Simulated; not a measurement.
# Rb2IrF6: one candidate structure

Aim: relax Rb2IrF6 from this start, structure reported for this formula (P-3m1, No. 164), and see where it ends.

Computed with an electronic-structure code (DFT r2SCAN, scalar-relativistic, plane waves, PAW, unless a step's input says otherwise).

1 further run of the same task is left out (it didn't finish).

Symmetry: P-3m1, No. 164, trigonal system. Conventional cell: a = 5.972 Å, b = 5.972 Å, c = 4.794 Å, α = 90.00°, β = 90.00°, γ = 120.00°. Rb (site symmetry 3m) has 12 F at 2.95 to 3.08 Å in its first shell of neighbours. Around Ir (site symmetry -3m) lie 6 F at 1.93 Å. Around F (site symmetry m) lie 1 Ir at 1.93 Å.

As a file:

```cif
data_structure
_symmetry_space_group_name_H-M 'P-3m1'
_symmetry_Int_Tables_number 164
_cell_length_a 5.9718
_cell_length_b 5.9718
_cell_length_c 4.7939
_cell_angle_alpha 90.000
_cell_angle_beta 90.000
_cell_angle_gamma 120.000
_cell_volume 148.06
loop_
_atom_site_label
_atom_site_type_symbol
_atom_site_symmetry_multiplicity
_atom_site_Wyckoff_symbol
_atom_site_fract_x
_atom_site_fract_y
_atom_site_fract_z
_atom_site_occupancy
Rb1 Rb 2 d 0.66667 0.33333 0.20338 1
Ir1 Ir 1 b 0.00000 0.00000 0.50000 1
F1 F 6 i 0.15650 0.31300 0.27980 1
```

The structure above is the start of the run; the results belong to its end.

Formation energies count from the elements, computed with the same settings in runs not shown here.

| quantity | value |
| --- | --- |
| cell | a = 5.952 Å, b = 5.952 Å, c = 4.766 Å, α = 90.00°, β = 90.00°, γ = 120.00° |
| space group | P-3m1 (No. 164) |
| volume | 16.25 Å³/atom |
| gap on the mesh | 0.48 eV |
| formation energy from the elements | -2.434 eV/atom |
| largest moment | 0.52 μB |

**Reading.** The space group stayed P-3m1, and from the first guess the volume went from 16.45 to 16.25 Å³/atom. With -2.43 eV/atom it lies under the elements, which doesn't yet make it stable against other compounds of them. Other magnetic orders or occupations could lie lower; they were not searched in full. Spin-orbit coupling is left out, which matters for the bands of Ir.

The gaps are Kohn-Sham values of a semilocal functional, not quasiparticle or optical gaps. Such gaps usually fall short of the measured ones.

**Question.** Which input and command would start the relaxation behind these results?

A: The one used for the relaxation. It is one of several that fit.

Contents of input.yaml:

```yaml
crystal:
  lattice:
    - [5.9717997808, 0.0, 0.0]
    - [-2.9858998904, 5.1717303164, 0.0]
    - [0.0, 0.0, 4.7939]
  atoms:
    - { symbol: Rb, position: [0.6666666667, 0.3333333333, 0.20338] }
    - { symbol: Rb, position: [0.3333333333, 0.6666666667, 0.79662] }
    - { symbol: Ir, position: [0.0, 0.0, 0.5], spin: 0.57 }
    - { symbol: F, position: [0.1565, 0.313, 0.2798] }
    - { symbol: F, position: [0.687, 0.8435, 0.2798] }
    - { symbol: F, position: [0.1565, 0.8435, 0.2798] }
    - { symbol: F, position: [0.313, 0.1565, 0.7202] }
    - { symbol: F, position: [0.8435, 0.687, 0.7202] }
    - { symbol: F, position: [0.8435, 0.1565, 0.7202] }
basis:
  ecutwfc: 500
kpoints:
  mp_grid: { grid: [6, 6, 8] }
hamiltonian:
  xc: r2scan
scf:
  occupations: { method: gaussian, width: 0.02 }
output:
  forces: true
  stress: true
  eigenvalues: true
  populations: true
magnetization:
  spin_polarized: true
relax:
  adjacent_minimum: "off"
  f_tol: 0.01
  max_steps: 80
  cell: { stress_tol: 0.05 }
```

Launch:

```bash
$ dft run input.yaml --threads 1 --pin off --max-ram 2560MiB --backend cpu --events-out ev --progress --plain --runs-dir out
```
